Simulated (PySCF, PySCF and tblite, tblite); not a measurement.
# C₆H₁₆Si₂: telling isomers apart by computed NMR, part 2 of 4

PySCF and tblite. Atoms count from 0. The steps go on from the part before.

## 7. GFN2-xTB relaxation, isomer B, conformer 2

What the job is given:

```
{"job": {"xc": "GFN2-xTB", "basis": "xTB", "kind": "relax"}, "charge": 0, "multiplicity": 1}
C     -1.618900    -1.692100     0.398400
C     -1.277100    -0.669900    -0.703900
C     -1.876300     0.711400    -0.418900
Si    -0.996100     1.742400     0.876100
C      0.821100     1.405300     0.516600
C      1.126700    -0.080900     0.188000
Si     3.011500    -0.348600    -0.155000
C      0.257600    -0.623400    -0.965600
H     -1.226400    -2.682300     0.149300
H     -1.235200    -1.410400     1.383600
H     -2.717600    -1.785500     0.493600
H     -1.748600    -1.050500    -1.612400
H     -1.857400     1.292500    -1.345400
H     -2.939500     0.617100    -0.156900
H     -1.328400     1.231000     2.240400
H     -1.327500     3.179400     0.790300
H      1.420100     1.750900     1.367400
H      1.104600     2.029900    -0.344900
H      0.934100    -0.676900     1.094300
H      3.269900    -1.796500    -0.363200
H      3.398400     0.420800    -1.357400
H      3.793200     0.125500     1.018800
H      0.430400    -0.016100    -1.859000
H      0.569700    -1.653100    -1.226800
```

Standard output:

```text
step      E/eV     max force
  0    -665.61217    0.869
  1    -665.65150    0.394
  2    -665.67401    0.256
  3    -665.68864    0.354
  4    -665.70472    0.281
  5    -665.71365    0.181
  6    -665.71970    0.145
  7    -665.72352    0.148
  8    -665.72607    0.097
  9    -665.72771    0.081
 10    -665.72904    0.086
 11    -665.73051    0.118
 12    -665.73197    0.102
 13    -665.73313    0.083
 14    -665.73409    0.069
 15    -665.73509    0.082
 16    -665.73609    0.091
 17    -665.73683    0.052
 18    -665.73727    0.038
 19    -665.73727    0.038
 20    -665.73746    0.030
 21    -665.73804    0.032
 22    -665.73816    0.029
 23    -665.73860    0.037
 24    -665.73879    0.030
 25    -665.73899    0.035
 26    -665.73918    0.031
 27    -665.73943    0.038
 28    -665.73967    0.045
 29    -665.73990    0.042
 30    -665.74015    0.048
 31    -665.74043    0.040
 32    -665.74071    0.030
 33    -665.74093    0.029
 34    -665.74111    0.033
 35    -665.74128    0.036
 36    -665.74149    0.036
 37    -665.74170    0.035
 38    -665.74185    0.032
 39    -665.74196    0.020
 40    -665.74204    0.019
 41    -665.74212    0.020
 42    -665.74219    0.018
 43    -665.74223    0.012
 44    -665.74226    0.014
 45    -665.74230    0.015
 46    -665.74234    0.013
 47    -665.74237    0.010
 48    -665.74238    0.009
 49    -665.74240    0.008
 50    -665.74241    0.009
 51    -665.74242    0.008
 52    -665.74244    0.009
 53    -665.74245    0.007
 54    -665.74247    0.009
 55    -665.74248    0.010
 56    -665.74250    0.009
 57    -665.74251    0.012
 58    -665.74253    0.011
 59    -665.74255    0.008
 60    -665.74256    0.007
 61    -665.74257    0.007
 62    -665.74258    0.007
 63    -665.74259    0.007
 64    -665.74260    0.008
 65    -665.74261    0.007
 66    -665.74262    0.006
 67    -665.74263    0.007
 68    -665.74265    0.008
 69    -665.74266    0.008
 70    -665.74267    0.006
 71    -665.74268    0.006
 72    -665.74269    0.006
 73    -665.74270    0.009
 74    -665.74271    0.007
 75    -665.74272    0.004
 76    -665.74272    0.004
```

Gain 0.131 eV; displacement 0.08 Å root mean square.

## 8. GFN2-xTB relaxation, isomer B, conformer 3

What the job is given:

```
{"job": {"xc": "GFN2-xTB", "basis": "xTB", "kind": "relax"}, "charge": 0, "multiplicity": 1}
C     -2.659000     0.879700    -0.079800
C     -1.391100     0.065300     0.073500
C     -1.317500    -1.056100    -0.977000
Si     0.108500    -2.237700    -0.666600
C      1.353200    -1.116800     0.231200
C      1.226100     0.354200    -0.255000
Si     2.697100     1.448600     0.341500
C     -0.144500     1.003100     0.079900
H     -2.727000     1.654900     0.692800
H     -2.708700     1.370400    -1.053900
H     -3.555700     0.242700     0.012600
H     -1.438400    -0.412500     1.077900
H     -2.263700    -1.627400    -0.978600
H     -1.201000    -0.611000    -1.978800
H      0.654800    -2.741300    -1.939700
H     -0.298400    -3.356000     0.250200
H      2.360100    -1.507800     0.037600
H      1.179700    -1.180400     1.305400
H      1.332100     0.365300    -1.341500
H      2.563700     2.810200    -0.220700
H      2.675500     1.528100     1.832400
H      3.973700     0.844700    -0.107500
H     -0.108300     1.495300     1.072000
H     -0.322700     1.804400    -0.646600
```

Standard output:

```text
step      E/eV     max force
  0    -665.50046    0.901
  1    -665.54444    0.330
  2    -665.56385    0.268
  3    -665.58119    0.357
  4    -665.59420    0.315
  5    -665.60468    0.187
  6    -665.61200    0.226
  7    -665.61818    0.178
  8    -665.62152    0.136
  9    -665.62329    0.108
 10    -665.62462    0.082
 11    -665.62615    0.116
 12    -665.62791    0.152
 13    -665.62945    0.140
 14    -665.63061    0.092
 15    -665.63163    0.065
 16    -665.63268    0.084
 17    -665.63365    0.073
 18    -665.63437    0.053
 19    -665.63490    0.049
 20    -665.63543    0.059
 21    -665.63600    0.066
 22    -665.63651    0.051
 23    -665.63690    0.043
 24    -665.63720    0.041
 25    -665.63745    0.038
 26    -665.63745    0.038
 27    -665.63757    0.032
 28    -665.63778    0.026
 29    -665.63787    0.031
 30    -665.63813    0.029
 31    -665.63829    0.028
 32    -665.63845    0.033
 33    -665.63861    0.033
 34    -665.63880    0.036
 35    -665.63899    0.028
 36    -665.63916    0.027
 37    -665.63931    0.029
 38    -665.63949    0.043
 39    -665.63966    0.038
 40    -665.63981    0.025
 41    -665.63994    0.027
 42    -665.64008    0.027
 43    -665.64023    0.035
 44    -665.64040    0.027
 45    -665.64056    0.025
 46    -665.64069    0.022
 47    -665.64080    0.025
 48    -665.64088    0.019
 49    -665.64095    0.016
 50    -665.64100    0.017
 51    -665.64107    0.016
 52    -665.64114    0.014
 53    -665.64118    0.012
 54    -665.64121    0.010
 55    -665.64123    0.010
 56    -665.64125    0.010
 57    -665.64127    0.010
 58    -665.64129    0.010
 59    -665.64130    0.009
 60    -665.64132    0.007
 61    -665.64133    0.007
 62    -665.64134    0.008
 63    -665.64135    0.009
 64    -665.64136    0.007
 65    -665.64137    0.007
 66    -665.64138    0.007
 67    -665.64139    0.006
 68    -665.64139    0.005
 69    -665.64140    0.004
 70    -665.64140    0.005
 71    -665.64141    0.007
 72    -665.64142    0.006
 73    -665.64142    0.006
 74    -665.64143    0.006
 75    -665.64144    0.007
 76    -665.64145    0.007
 77    -665.64145    0.007
 78    -665.64146    0.009
 79    -665.64148    0.008
 80    -665.64149    0.007
 81    -665.64149    0.007
 82    -665.64150    0.005
 83    -665.64150    0.004
 84    -665.64150    0.004
```

Gain 0.141 eV; displacement 0.09 Å root mean square.

## 9. Shieldings, isomer B, conformer 1: B97-2/pcSseg-1 in water

What the job is given:

```
{"job": {"xc": "B97-2", "basis": "pcSseg-1", "solvent": "water", "kind": "nmr", "pop": false}, "charge": 0, "multiplicity": 1}
C     -1.823103    -1.966210    -0.241183
C     -0.869566    -0.772639    -0.305671
C     -1.661839     0.535384    -0.303299
Si    -0.513553     2.047009    -0.319617
C      0.891902     1.584157     0.869533
C      1.316310     0.116515     0.747858
Si     2.408889    -0.219715    -0.781615
C      0.116756    -0.827881     0.862725
H     -2.536913    -1.930553    -1.061792
H     -1.275040    -2.904312    -0.305470
H     -2.379064    -1.957292     0.695092
H     -0.302222    -0.841363    -1.241175
H     -2.338729     0.549794    -1.159045
H     -2.293900     0.555913     0.587888
H     -1.220982     3.241047     0.162828
H     -0.010315     2.305277    -1.674931
H      0.553977     1.766907     1.894723
H      1.758934     2.229541     0.718275
H      1.956209    -0.105604     1.615595
H      1.840402     0.321816    -2.016591
H      3.710625     0.414674    -0.552433
H      2.592507    -1.667066    -0.920299
H      0.495240    -1.850824     0.949060
H     -0.428261    -0.604809     1.787098
```

Standard output:

```text
coarse grid: 19688 points
cycle   1  E = -817.0457416255  dE =  5.174e-01  |g| = 4.850e-01  |ddm| = 4.264e+00
cycle   2  E = -817.0119319034  dE =  3.381e-02  |g| = 6.050e-01  |ddm| = 1.055e+00
cycle   3  E = -817.1107080643  dE = -9.878e-02  |g| = 5.606e-02  |ddm| = 6.428e-01
cycle   4  E = -817.1113500306  dE = -6.420e-04  |g| = 2.500e-02  |ddm| = 8.162e-02
cycle   5  E = -817.1114975824  dE = -1.476e-04  |g| = 4.785e-03  |ddm| = 2.479e-02
cycle   6  E = -817.1115030331  dE = -5.451e-06  |g| = 1.136e-03  |ddm| = 5.779e-03
final grid: 177056 points
cycle   7  E = -817.1476980318  dE = -9.653e-05  |g| = 4.043e-03  |ddm| = 4.445e-02
cycle   8  E = -817.1476982907  dE = -2.589e-07  |g| = 2.766e-03  |ddm| = 5.768e-03
cycle   9  E = -817.1476997203  dE = -1.430e-06  |g| = 1.004e-03  |ddm| = 3.047e-03
cycle  10  E = -817.1476999692  dE = -2.489e-07  |g| = 9.039e-05  |ddm| = 9.583e-04
cycle  11  E = -817.1476999703  dE = -1.120e-09  |g| = 5.104e-05  |ddm| = 1.266e-04
cycle  12  E = -817.1476999710  dE = -6.539e-10  |g| = 6.125e-06  |ddm| = 4.592e-05
converged SCF energy = -817.1476999710

GIAO shielding tensors (ppm)
atom      isotropic    diamagn.    paramagn.     s11        s22        s33       span
  0 C      156.617     246.359     -89.742    133.229    149.165    187.457     54.228
  1 C      153.843     247.899     -94.056    147.779    155.383    158.367     10.588
  2 C      167.492     252.200     -84.709    151.734    162.402    188.338     36.604
  3 Si     407.514     880.284    -472.770    386.586    394.543    441.412     54.826
  4 C      175.355     250.975     -75.620    159.069    176.103    190.891     31.822
  5 C      164.417     249.536     -85.119    158.743    161.540    172.968     14.226
  6 Si     422.846     880.857    -458.011    386.425    410.138    471.974     85.549
  7 C      142.744     249.618    -106.875    133.933    141.128    153.170     19.236
  8 H       30.680      29.672       1.008     26.437     28.224     37.379     10.943
  9 H       30.612      30.195       0.417     25.867     28.389     37.579     11.712
 10 H       30.917      30.431       0.485     27.608     28.856     36.286      8.678
 11 H       30.306      34.626      -4.320     26.208     30.398     34.312      8.104
 12 H       30.818      31.503      -0.686     26.071     28.935     37.446     11.376
 13 H       31.302      32.410      -1.108     27.487     29.724     36.695      9.208
 14 H       27.986      29.300      -1.314     24.653     25.193     34.114      9.461
 15 H       27.662      30.058      -2.396     24.563     25.780     32.643      8.080
 16 H       30.546      31.035      -0.489     25.867     27.966     37.806     11.939
 17 H       30.734      30.341       0.393     25.684     28.880     37.638     11.954
 18 H       29.657      31.646      -1.990     25.359     27.047     36.564     11.205
 19 H       27.787      30.697      -2.911     24.143     27.757     31.460      7.317
 20 H       28.211      30.025      -1.815     24.752     25.817     34.063      9.311
 21 H       28.272      30.574      -2.303     24.535     26.603     33.677      9.142
 22 H       29.997      34.113      -4.116     24.927     30.287     34.777      9.851
 23 H       30.467      34.026      -3.559     26.873     29.904     34.625      7.752
```

Run time: 36 s. Hardware: 1 thread of Intel Xeon 6985P-C at 2.30GHz, shared host; peak memory 1.3 GiB.

In short: HOMO -7.36 eV, LUMO 0.94 eV; dipole 1.22 D.

## 10. Single-point energy, isomer B, conformer 1: PBE0/def2-SVP in water

The job, as its differences from that of step 9:

```diff
@@ -1,2 +1,2 @@
-{"job": {"xc": "B97-2", "basis": "pcSseg-1", "solvent": "water", "kind": "nmr", "pop": false}, "charge": 0, "multiplicity": 1}
+{"job": {"xc": "PBE0", "basis": "def2-SVP", "solvent": "water", "kind": "sp"}, "charge": 0, "multiplicity": 1}
 C     -1.823103    -1.966210    -0.241183
```

Standard output:

```text
coarse grid: 19688 points
cycle   1  E = -816.2059408040  dE =  5.247e-01  |g| = 4.452e-01  |ddm| = 4.653e+00
cycle   2  E = -816.1850228893  dE =  2.092e-02  |g| = 5.302e-01  |ddm| = 1.122e+00
cycle   3  E = -816.2619820612  dE = -7.696e-02  |g| = 4.807e-02  |ddm| = 6.392e-01
cycle   4  E = -816.2624403577  dE = -4.583e-04  |g| = 2.486e-02  |ddm| = 8.328e-02
cycle   5  E = -816.2625925680  dE = -1.522e-04  |g| = 3.895e-03  |ddm| = 2.884e-02
cycle   6  E = -816.2625963389  dE = -3.771e-06  |g| = 9.468e-04  |ddm| = 6.105e-03
final grid: 177056 points
cycle   7  E = -816.3717853754  dE = -5.310e-05  |g| = 8.995e-03  |ddm| = 5.755e-02
cycle   8  E = -816.3717731233  dE =  1.225e-05  |g| = 1.125e-02  |ddm| = 2.279e-02
cycle   9  E = -816.3718074904  dE = -3.437e-05  |g| = 6.859e-04  |ddm| = 1.283e-02
cycle  10  E = -816.3718075997  dE = -1.093e-07  |g| = 2.210e-04  |ddm| = 1.090e-03
cycle  11  E = -816.3718076117  dE = -1.206e-08  |g| = 4.389e-05  |ddm| = 2.749e-04
cycle  12  E = -816.3718076122  dE = -4.645e-10  |g| = 1.648e-05  |ddm| = 7.703e-05
converged SCF energy = -816.3718076122
```

Wall time 14 s (1 thread of Intel Xeon 6985P-C at 2.30GHz, shared host); peak memory 0.93 GiB.

This run: HOMO -7.55 eV, LUMO 1.12 eV; dipole 1.33 D.

## 11. Shieldings, isomer B, conformer 2: B97-2/pcSseg-1 in water

What the job is given:

```
{"job": {"xc": "B97-2", "basis": "pcSseg-1", "solvent": "water", "kind": "nmr", "pop": false}, "charge": 0, "multiplicity": 1}
C     -1.593465    -1.639112     0.431844
C     -1.262686    -0.675215    -0.704583
C     -1.887543     0.701109    -0.462552
Si    -0.995980     1.678612     0.899105
C      0.841596     1.380825     0.525450
C      1.108873    -0.094016     0.206312
Si     2.962789    -0.366015    -0.162394
C      0.249517    -0.582449    -0.961830
H     -1.117516    -2.603837     0.264335
H     -1.260264    -1.248874     1.389695
H     -2.669180    -1.793725     0.490361
H     -1.706527    -1.091779    -1.620545
H     -1.837589     1.272250    -1.392757
H     -2.947742     0.579007    -0.235890
H     -1.334873     1.188100     2.242950
H     -1.337954     3.103881     0.815715
H      1.465841     1.692570     1.364265
H      1.147699     1.990608    -0.327862
H      0.852261    -0.685211     1.091389
H      3.218423    -1.790881    -0.386431
H      3.336562     0.389462    -1.360615
H      3.750133     0.106770     0.978006
H      0.410530     0.084208    -1.814445
H      0.595365    -1.576522    -1.261967
```

Standard output:

```text
coarse grid: 19688 points
cycle   1  E = -817.0456727676  dE =  5.143e-01  |g| = 4.881e-01  |ddm| = 4.267e+00
cycle   2  E = -817.0074515561  dE =  3.822e-02  |g| = 6.220e-01  |ddm| = 1.082e+00
cycle   3  E = -817.1111861290  dE = -1.037e-01  |g| = 5.893e-02  |ddm| = 6.695e-01
cycle   4  E = -817.1119290644  dE = -7.429e-04  |g| = 2.225e-02  |ddm| = 8.324e-02
cycle   5  E = -817.1120431429  dE = -1.141e-04  |g| = 5.498e-03  |ddm| = 2.257e-02
cycle   6  E = -817.1120502995  dE = -7.157e-06  |g| = 1.071e-03  |ddm| = 6.070e-03
final grid: 177056 points
cycle   7  E = -817.1482914912  dE = -9.961e-05  |g| = 4.086e-03  |ddm| = 4.515e-02
cycle   8  E = -817.1482918643  dE = -3.730e-07  |g| = 2.750e-03  |ddm| = 5.631e-03
cycle   9  E = -817.1482932899  dE = -1.426e-06  |g| = 9.864e-04  |ddm| = 3.069e-03
cycle  10  E = -817.1482935347  dE = -2.448e-07  |g| = 1.128e-04  |ddm| = 9.711e-04
cycle  11  E = -817.1482935367  dE = -2.000e-09  |g| = 6.110e-05  |ddm| = 1.507e-04
cycle  12  E = -817.1482935376  dE = -9.047e-10  |g| = 4.784e-06  |ddm| = 4.941e-05
converged SCF energy = -817.1482935376

GIAO shielding tensors (ppm)
atom      isotropic    diamagn.    paramagn.     s11        s22        s33       span
  0 C      165.321     249.133     -83.812    146.386    164.732    184.844     38.458
  1 C      153.863     245.339     -91.476    150.172    153.947    157.471      7.299
  2 C      170.544     251.628     -81.084    151.229    170.446    189.958     38.729
  3 Si     409.091     879.922    -470.831    384.132    401.983    441.157     57.026
  4 C      173.350     251.822     -78.471    156.748    175.611    187.693     30.944
  5 C      172.159     250.780     -78.622    164.930    173.120    178.426     13.496
  6 Si     409.542     880.664    -471.122    374.129    378.237    476.260    102.131
  7 C      146.826     249.982    -103.157    139.038    144.796    156.643     17.605
  8 H       30.916      31.135      -0.220     26.244     28.620     37.882     11.638
  9 H       30.264      32.141      -1.877     26.561     30.731     33.501      6.940
 10 H       30.679      30.061       0.618     26.337     28.103     37.597     11.260
 11 H       29.434      32.015      -2.580     25.873     26.376     36.053     10.180
 12 H       30.640      31.469      -0.829     26.717     27.867     37.335     10.618
 13 H       30.961      30.518       0.443     26.285     28.724     37.873     11.588
 14 H       27.667      29.709      -2.042     24.763     25.660     32.579      7.815
 15 H       28.044      29.184      -1.140     24.680     25.254     34.196      9.516
 16 H       30.803      31.225      -0.422     25.356     29.285     37.768     12.411
 17 H       31.174      32.265      -1.091     26.927     29.930     36.663      9.736
 18 H       30.323      33.946      -3.623     26.583     30.253     34.134      7.551
 19 H       28.126      29.813      -1.687     24.332     26.155     33.892      9.560
 20 H       28.379      29.950      -1.571     25.176     26.908     33.052      7.875
 21 H       28.197      29.608      -1.411     24.706     26.154     33.732      9.025
 22 H       30.335      34.208      -3.873     26.271     30.117     34.618      8.347
 23 H       30.162      33.872      -3.710     24.305     30.524     35.657     11.352
```

It took 36 s on 1 thread of Intel Xeon 6985P-C at 2.30GHz, shared host; peak memory 1.3 GiB.

In short: HOMO -6.92 eV, LUMO 0.86 eV; dipole 0.87 D.

## 12. Single-point energy, isomer B, conformer 2: PBE0/def2-SVP in water

The job, as its differences from that of step 11:

```diff
@@ -1,2 +1,2 @@
-{"job": {"xc": "B97-2", "basis": "pcSseg-1", "solvent": "water", "kind": "nmr", "pop": false}, "charge": 0, "multiplicity": 1}
+{"job": {"xc": "PBE0", "basis": "def2-SVP", "solvent": "water", "kind": "sp"}, "charge": 0, "multiplicity": 1}
 C     -1.593465    -1.639112     0.431844
```

Standard output:

```text
coarse grid: 19688 points
cycle   1  E = -816.2057228558  dE =  5.212e-01  |g| = 4.486e-01  |ddm| = 4.659e+00
cycle   2  E = -816.1812710224  dE =  2.445e-02  |g| = 5.462e-01  |ddm| = 1.127e+00
cycle   3  E = -816.2624001696  dE = -8.113e-02  |g| = 5.014e-02  |ddm| = 6.535e-01
cycle   4  E = -816.2629341479  dE = -5.340e-04  |g| = 2.222e-02  |ddm| = 8.621e-02
cycle   5  E = -816.2630542912  dE = -1.201e-04  |g| = 4.588e-03  |ddm| = 2.629e-02
cycle   6  E = -816.2630595177  dE = -5.226e-06  |g| = 8.881e-04  |ddm| = 6.768e-03
final grid: 177056 points
cycle   7  E = -816.3722443556  dE = -5.510e-05  |g| = 9.106e-03  |ddm| = 5.399e-02
cycle   8  E = -816.3722310130  dE =  1.334e-05  |g| = 1.154e-02  |ddm| = 2.270e-02
cycle   9  E = -816.3722669137  dE = -3.590e-05  |g| = 7.232e-04  |ddm| = 1.307e-02
cycle  10  E = -816.3722670381  dE = -1.244e-07  |g| = 2.143e-04  |ddm| = 1.161e-03
cycle  11  E = -816.3722670494  dE = -1.125e-08  |g| = 5.214e-05  |ddm| = 2.654e-04
cycle  12  E = -816.3722670501  dE = -6.814e-10  |g| = 1.558e-05  |ddm| = 9.464e-05
converged SCF energy = -816.3722670501
```

Run time: 14 s. Hardware: 1 thread of Intel Xeon 6985P-C at 2.30GHz, shared host; peak memory 0.92 GiB.

This run: HOMO -7.12 eV, LUMO 1.05 eV; dipole 0.92 D.

(Part 2 of 4 ends here.)
